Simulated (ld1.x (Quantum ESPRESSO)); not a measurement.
# An ultrasoft potential for thorium, from input to tests, part 2 of 2

Do these settings give a usable potential? It is generated, then checked for transferability, scattering, ghosts and hardness.

ld1.x (Quantum ESPRESSO) 7.5; LDA (PW92), scalar-relativistic. Earlier steps stand in the parts before.

## 3. Transferability test

Input file Th.test.in:

```
 &input
   title='Th', zed=90., rel=1, dft='PW', iswitch=2,
   config='[Rn] 5f0 6d2 7s2 7p0'
 /
 &test
   file_pseudo='Th.UPF', nconf=10,
   configts(1)='5f0 6s2 6p6 6d2 7s2 7p0',
   configts(2)='5f0 6s2 6p6 6d2 7s1 7p0',
   configts(3)='5f0 6s2 6p6 6d2 7s0 7p0',
   configts(4)='5f0 6s2 6p6 6d1 7s0 7p0',
   configts(5)='5f0 6s2 6p6 6d1 7s2 7p1',
   configts(6)='5f1 6s2 6p6 6d1 7s2 7p0',
   configts(7)='5f1 6s2 6p6 6d2 7s0 7p0',
   configts(8)='5f0 6s2 6p6 6d2 7s0 7p2',
   configts(9)='5f0 6s2 6p6 6d2 7s2 7p0', lsdts(9)=1,
   configts(10)='5f0 6s2 6p6 6d2 7s1 7p0', lsdts(10)=1
 /
```

Command:

```console
ld1.x < Th.test.in > Th.test.out
```

Th.test.out, the pseudopotential blocks:

```text
     ---------------------- Testing the pseudopotential ----------------------

     Th
     scalar relativistic calculation

     atomic number is 90.00   valence charge is 12.00
     dft =PW   lsd =0 sic =0 latt =0  beta=0.20 tr2=1.0E-14
     mesh =1289 r(mesh) =  99.50325 xmin = -7.00 dx = 0.01250

     n l     nl             e AE (Ry)        e PS (Ry)    De AE-PS (Ry)
     4 3     5F   1( 0.00)       -0.29342       -0.29339       -0.00003
     1 0     6S   1( 2.00)       -3.39343       -3.39340       -0.00003
     2 1     6P   1( 6.00)       -1.72567       -1.72565       -0.00003
     3 2     6D   1( 2.00)       -0.23569       -0.23568       -0.00001
     2 0     7S   1( 2.00)       -0.33570       -0.33570       -0.00001
     3 1     7P   1( 0.00)       -0.09809       -0.09808       -0.00000

     eps = 1.2E-16  iter =  6

     Etot =  -52868.504400 Ry,  -26434.252200 Ha, -719312.646741 eV
     Etotps =   -71.765191 Ry,     -35.882595 Ha,    -976.415160 eV

     Ekin =      18.556963 Ry,       9.278481 Ha,     252.480339 eV
     Encl =    -140.872568 Ry,     -70.436284 Ha,   -1916.668926 eV
     Ehrt =      56.122028 Ry,      28.061014 Ha,     763.579086 eV
     Ecxc =      -8.598399 Ry,      -4.299199 Ha,    -116.987178 eV
     Epseu=       3.026786 Ry,       1.513393 Ha,      41.181519 eV

     ---------------------- End of pseudopotential test ----------------------

     ---------------------- Testing the pseudopotential ----------------------

     Th
     [...]
     n l     nl             e AE (Ry)        e PS (Ry)    De AE-PS (Ry)
     4 3     5F   1( 0.00)       -0.73716       -0.73585       -0.00131
     1 0     6S   1( 2.00)       -3.83968       -3.83869       -0.00099
     2 1     6P   1( 6.00)       -2.16972       -2.16944       -0.00028
     3 2     6D   1( 2.00)       -0.64893       -0.64897        0.00005
     2 0     7S   1( 1.00)       -0.71372       -0.71358       -0.00014
     3 1     7P   1( 0.00)       -0.41490       -0.41488       -0.00002

     eps = 3.4E-15  iter = 15

     Etot =  -52867.983417 Ry,  -26433.991709 Ha, -719305.558409 eV
     Etotps =   -71.244112 Ry,     -35.622056 Ha,    -969.325518 eV
     dEtot_ae =       0.520983 Ry
     dEtot_ps =       0.521079 Ry,   Delta E=      -0.000096 Ry

     [...]
     ---------------------- End of pseudopotential test ----------------------

     ---------------------- Testing the pseudopotential ----------------------

     Th
     [...]
     n l     nl             e AE (Ry)        e PS (Ry)    De AE-PS (Ry)
     4 3     5F   1( 0.00)       -1.24240       -1.23887       -0.00353
     1 0     6S   1( 2.00)       -4.34877       -4.34625       -0.00252
     2 1     6P   1( 6.00)       -2.67323       -2.67240       -0.00083
     3 2     6D   1( 2.00)       -1.11007       -1.11015        0.00008
     2 0     7S   1( 0.00)       -1.12383       -1.12344       -0.00038
     3 1     7P   1( 0.00)       -0.76417       -0.76418        0.00001

     eps = 3.5E-15  iter = 16

     Etot =  -52867.066596 Ry,  -26433.533298 Ha, -719293.084413 eV
     Etotps =   -70.327280 Ry,     -35.163640 Ha,    -956.851392 eV
     dEtot_ae =       1.437805 Ry
     dEtot_ps =       1.437910 Ry,   Delta E=      -0.000106 Ry

     [...]
     ---------------------- End of pseudopotential test ----------------------

     ---------------------- Testing the pseudopotential ----------------------

     Th
     [...]
     n l     nl             e AE (Ry)        e PS (Ry)    De AE-PS (Ry)
     4 3     5F   1( 0.00)       -1.92250       -1.91517       -0.00734  !
     1 0     6S   1( 2.00)       -5.03676       -5.03199       -0.00477
     2 1     6P   1( 6.00)       -3.33952       -3.33644       -0.00308
     3 2     6D   1( 1.00)       -1.69592       -1.69487       -0.00106
     2 0     7S   1( 0.00)       -1.62390       -1.62353       -0.00038
     3 1     7P   1( 0.00)       -1.19227       -1.19281        0.00054

     eps = 9.0E-16  iter =  9

     Etot =  -52865.668382 Ry,  -26432.834191 Ha, -719274.060742 eV
     Etotps =   -68.929330 Ry,     -34.464665 Ha,    -937.831309 eV
     dEtot_ae =       2.836019 Ry
     dEtot_ps =       2.835861 Ry,   Delta E=       0.000158 Ry

     [...]
     ---------------------- End of pseudopotential test ----------------------

     ---------------------- Testing the pseudopotential ----------------------

     Th
     [...]
     n l     nl             e AE (Ry)        e PS (Ry)    De AE-PS (Ry)
     4 3     5F   1( 0.00)       -0.47069       -0.46842       -0.00226
     1 0     6S   1( 2.00)       -3.57696       -3.57617       -0.00079
     2 1     6P   1( 6.00)       -1.89832       -1.89714       -0.00119
     3 2     6D   1( 1.00)       -0.36006       -0.35938       -0.00068
     2 0     7S   1( 2.00)       -0.42517       -0.42513       -0.00005
     3 1     7P   1( 1.00)       -0.15630       -0.15631        0.00001

     eps = 2.8E-15  iter = 14

     Etot =  -52868.334602 Ry,  -26434.167301 Ha, -719310.336513 eV
     Etotps =   -71.595914 Ry,     -35.797957 Ha,    -974.112039 eV
     dEtot_ae =       0.169799 Ry
     dEtot_ps =       0.169276 Ry,   Delta E=       0.000522 Ry

     [...]
     ---------------------- End of pseudopotential test ----------------------

     ---------------------- Testing the pseudopotential ----------------------

     Th
     [...]
     n l     nl             e AE (Ry)        e PS (Ry)    De AE-PS (Ry)
     4 3     5F   1( 1.00)       -0.10383       -0.13365        0.02982  !
     1 0     6S   1( 2.00)       -3.20185       -3.21052        0.00866  !
     2 1     6P   1( 6.00)       -1.58355       -1.58787        0.00432
     3 2     6D   1( 1.00)       -0.18320       -0.18152       -0.00168
     2 0     7S   1( 2.00)       -0.31084       -0.31063       -0.00021
     3 1     7P   1( 0.00)       -0.09203       -0.09105       -0.00098

     eps = 1.4E-15  iter = 15

     Etot =  -52868.494211 Ry,  -26434.247105 Ha, -719312.508103 eV
     Etotps =   -71.769905 Ry,     -35.884952 Ha,    -976.479297 eV
     dEtot_ae =       0.010190 Ry
     dEtot_ps =      -0.004714 Ry,   Delta E=       0.014904 Ry

     [...]
     ---------------------- End of pseudopotential test ----------------------

     ---------------------- Testing the pseudopotential ----------------------

     Th
     [...]
     n l     nl             e AE (Ry)        e PS (Ry)    De AE-PS (Ry)
     4 3     5F   1( 1.00)       -0.45317       -0.48316        0.02999  !
     1 0     6S   1( 2.00)       -3.55022       -3.55908        0.00886  !
     2 1     6P   1( 6.00)       -1.93704       -1.94286        0.00582  !
     3 2     6D   1( 2.00)       -0.52612       -0.52529       -0.00084
     2 0     7S   1( 0.00)       -0.63515       -0.63509       -0.00005
     3 1     7P   1( 0.00)       -0.36733       -0.36605       -0.00128

     eps = 4.2E-15  iter = 21

     Etot =  -52867.902764 Ry,  -26433.951382 Ha, -719304.461063 eV
     Etotps =   -71.176964 Ry,     -35.588482 Ha,    -968.411924 eV
     dEtot_ae =       0.601636 Ry
     dEtot_ps =       0.588227 Ry,   Delta E=       0.013409 Ry

     [...]
     ---------------------- End of pseudopotential test ----------------------

     ---------------------- Testing the pseudopotential ----------------------

     Th
     [...]
     n l     nl             e AE (Ry)        e PS (Ry)    De AE-PS (Ry)
     4 3     5F   1( 0.00)       -0.47547       -0.47120       -0.00428
     1 0     6S   1( 2.00)       -3.57962       -3.57771       -0.00192
     2 1     6P   1( 6.00)       -1.90721       -1.90655       -0.00066
     3 2     6D   1( 2.00)       -0.37999       -0.37988       -0.00012
     2 0     7S   1( 0.00)       -0.44779       -0.44745       -0.00034
     3 1     7P   1( 2.00)       -0.17994       -0.17991       -0.00002

     eps = 1.0E-15  iter = 13

     Etot =  -52867.999983 Ry,  -26433.999992 Ha, -719305.783801 eV
     Etotps =   -71.261001 Ry,     -35.630500 Ha,    -969.555306 eV
     dEtot_ae =       0.504417 Ry
     dEtot_ps =       0.504190 Ry,   Delta E=       0.000227 Ry

     [...]
     ---------------------- End of pseudopotential test ----------------------

     ---------------------- Testing the pseudopotential ----------------------

     Th
     [...]
     n l     nl             e AE (Ry)        e PS (Ry)    De AE-PS (Ry)
     4 3     5F   1( 0.00)       -0.30101       -0.30029       -0.00072
     1 0     6S   1( 1.00)       -3.40046       -3.40309        0.00263
     2 1     6P   1( 3.00)       -1.74122       -1.74226        0.00104
     3 2     6D   1( 2.00)       -0.25845       -0.25979        0.00134
     2 0     7S   1( 1.00)       -0.35419       -0.35411       -0.00008
     3 1     7P   1( 0.00)       -0.10660       -0.10685        0.00025
     4 3     5F   2( 0.00)       -0.27391       -0.27116       -0.00275
     1 0     6S   2( 1.00)       -3.37439       -3.36785       -0.00653  !
     2 1     6P   2( 3.00)       -1.69782       -1.69324       -0.00458
     3 2     6D   2( 0.00)       -0.20224       -0.19888       -0.00336
     2 0     7S   2( 1.00)       -0.30898       -0.30798       -0.00100
     3 1     7P   2( 0.00)       -0.08579       -0.08509       -0.00070

     eps = 7.9E-15  iter = 22

     Etot =  -52868.532384 Ry,  -26434.266192 Ha, -719313.027479 eV
     Etotps =   -71.795556 Ry,     -35.897778 Ha,    -976.828308 eV
     dEtot_ae =      -0.027984 Ry
     dEtot_ps =      -0.030366 Ry,   Delta E=       0.002382 Ry

     [...]
     ---------------------- End of pseudopotential test ----------------------

     ---------------------- Testing the pseudopotential ----------------------

     Th
     [...]
     n l     nl             e AE (Ry)        e PS (Ry)    De AE-PS (Ry)
     4 3     5F   1( 0.00)       -0.74707       -0.74618       -0.00089
     1 0     6S   1( 1.00)       -3.84816       -3.85139        0.00322
     2 1     6P   1( 3.00)       -2.18900       -2.19020        0.00119
     3 2     6D   1( 2.00)       -0.68374       -0.68537        0.00163
     2 0     7S   1( 1.00)       -0.74798       -0.74780       -0.00018
     3 1     7P   1( 0.00)       -0.43686       -0.43736        0.00049
     4 3     5F   2( 0.00)       -0.70979       -0.70309       -0.00670  !
     1 0     6S   2( 1.00)       -3.81478       -3.80406       -0.01072  !
     2 1     6P   2( 3.00)       -2.13216       -2.12540       -0.00676  !
     3 2     6D   2( 0.00)       -0.58809       -0.58314       -0.00495
     2 0     7S   2( 0.00)       -0.64975       -0.64788       -0.00187
     3 1     7P   2( 0.00)       -0.36841       -0.36683       -0.00158

     eps = 6.4E-15  iter = 17

     Etot =  -52868.053430 Ry,  -26434.026715 Ha, -719306.510974 eV
     Etotps =   -71.317879 Ry,     -35.658939 Ha,    -970.329173 eV
     dEtot_ae =       0.450971 Ry
     dEtot_ps =       0.447312 Ry,   Delta E=       0.003659 Ry

     [...]
     ---------------------- End of pseudopotential test ----------------------
```

The tests as a table, with energies relative to 5f0 6s2 6p6 6d2 7s2 7p0. Spin-polarised rows fill open shells by Hund's rule and count from the unpolarised reference.

```csv
valence configuration,charge,ΔE all-electron (eV),error AE − PS (meV)
5f0 6s2 6p6 6d2 7s1 7p0,+1,7.088,-1.3
5f0 6s2 6p6 6d2 7s0 7p0,+2,19.562,-1.4
5f0 6s2 6p6 6d1 7s0 7p0,+3,38.586,+2.1
5f0 6s2 6p6 6d1 7s2 7p1,0,2.310,+7.1
5f1 6s2 6p6 6d1 7s2 7p0,0,0.139,+203
5f1 6s2 6p6 6d2 7s0 7p0,+1,8.186,+182
5f0 6s2 6p6 6d2 7s0 7p2,0,6.863,+3.1
5f0 6s2 6p6 6d2 7s2 7p0 (spin-polarised),0,-0.381,+32
5f0 6s2 6p6 6d2 7s1 7p0 (spin-polarised),+1,6.136,+50
```

## 4. Does it scatter like the atom?

Taken from the files of the generation run. The phase is arctan(r·u′/u) with u = r·R, unwrapped, with energies in Ry. A pole is an energy at which the radial function vanishes at the test radius. The pseudo phase is shifted by a multiple of π to meet the all-electron one at the reference energy. Levels narrower than the energy grid can be missing from the poles. Left out: p, where the overlap operator is not positive , so their phases aren't trusted. The last column is the largest difference on the grid between −1 and +1 Ry.

| channel | radius (bohr) | reference (Ry) | poles AE | poles PS | window around the reference with phases within 0.05 rad (Ry) | largest difference near zero (rad) |
| --- | --- | --- | --- | --- | --- | --- |
| s | 3.34 | -0.34 | -3.36, 1.65 | -3.36, 1.57, 4.01 | below 2.5 | 0.004 |
| d | 3.34 | -0.24 | 0.48 | 0.48, 4.94 | below 2.4 | 0.000 |
| f | 3.34 | -0.29 | -0.20, 3.13 | -0.20, 3.14 | the whole range | 0.003 |

Phases (rad) along the scan:

| E (Ry) | s AE | s PS | f AE | f PS |
| --- | --- | --- | --- | --- |
| -5.00 | 1.420 | 1.420 | 1.441 | 1.441 |
| -4.48 | 1.407 | 1.406 | 1.434 | 1.434 |
| -3.96 | 1.385 | 1.385 | 1.425 | 1.425 |
| -3.44 | 0.867 | 0.868 | 1.416 | 1.416 |
| -2.92 | -1.752 | -1.752 | 1.403 | 1.403 |
| -2.40 | -1.792 | -1.792 | 1.387 | 1.387 |
| -1.88 | -1.840 | -1.841 | 1.366 | 1.366 |
| -1.36 | -1.923 | -1.924 | 1.332 | 1.332 |
| -0.84 | -2.118 | -2.119 | 1.262 | 1.262 |
| -0.32 | -2.916 | -2.916 | -0.798 | -0.798 |
| 0.20 | -4.220 | -4.221 | -1.848 | -1.848 |
| 0.72 | -4.540 | -4.543 | -2.079 | -2.078 |
| 1.24 | -4.657 | -4.663 | -2.926 | -2.920 |
| 1.76 | -4.725 | -4.737 | -4.241 | -4.238 |
| 2.28 | -4.778 | -4.809 | -4.548 | -4.547 |
| 2.80 | -4.832 | -4.952 | -4.664 | -4.664 |
| 3.32 | -4.906 | -7.240 | -4.736 | -4.735 |
| 3.84 | -5.046 | -7.813 | -4.798 | -4.798 |
| 4.36 | -5.525 | -7.912 | -4.876 | -4.876 |
| 4.88 | -7.071 | -7.992 | -5.027 | -5.027 |

## 5. Plane-wave convergence, by spherical Bessel functions

This step uses the generator's waves and projectors in a separate script. Basis: spherical Bessel functions vanishing at 20 bohr, q² up to the cutoff; potential fixed at the reference.

No cutoffs are read. The overlap operator is not positive in p (lowest eigenvalue -0.075), so the test is not defined there. The ghost test is not conclusive.

## 6. Outcome

What follows sums up all 2 parts.

| quantity | value |
| --- | --- |
| cutoffs | not determined |
| bound ghosts | not determined |
| largest test error (AE − PS), unpolarised tests | +203 meV, for 5f1 6s2 6p6 6d1 7s2 7p0 |
| largest phase difference near zero energy, channels read | 0.004 rad |
| lowest eigenvalue of the overlap (Bessel basis) | -0.075 (p) |
| density cutoff estimated by the generator | 334 Ry |

What this shows: The overlap operator is not positive definite in p, so a plane-wave run would break down once the basis is large enough. By total energies transferability is poor: the largest error is 203 meV on 0.1 eV, for 5f1 6s2 6p6 6d1 7s2 7p0. No cutoffs are read. Ghosts could not be judged. Near zero energy the phases of the channels with partial waves that could be evaluated agree within 0.004 rad. All of this concerns the isolated atom, not yet a solid.

The calculation behind this took 3.9 s of wall time on one thread of Arm Neoverse V1. The machine was shared, so the time is rough.
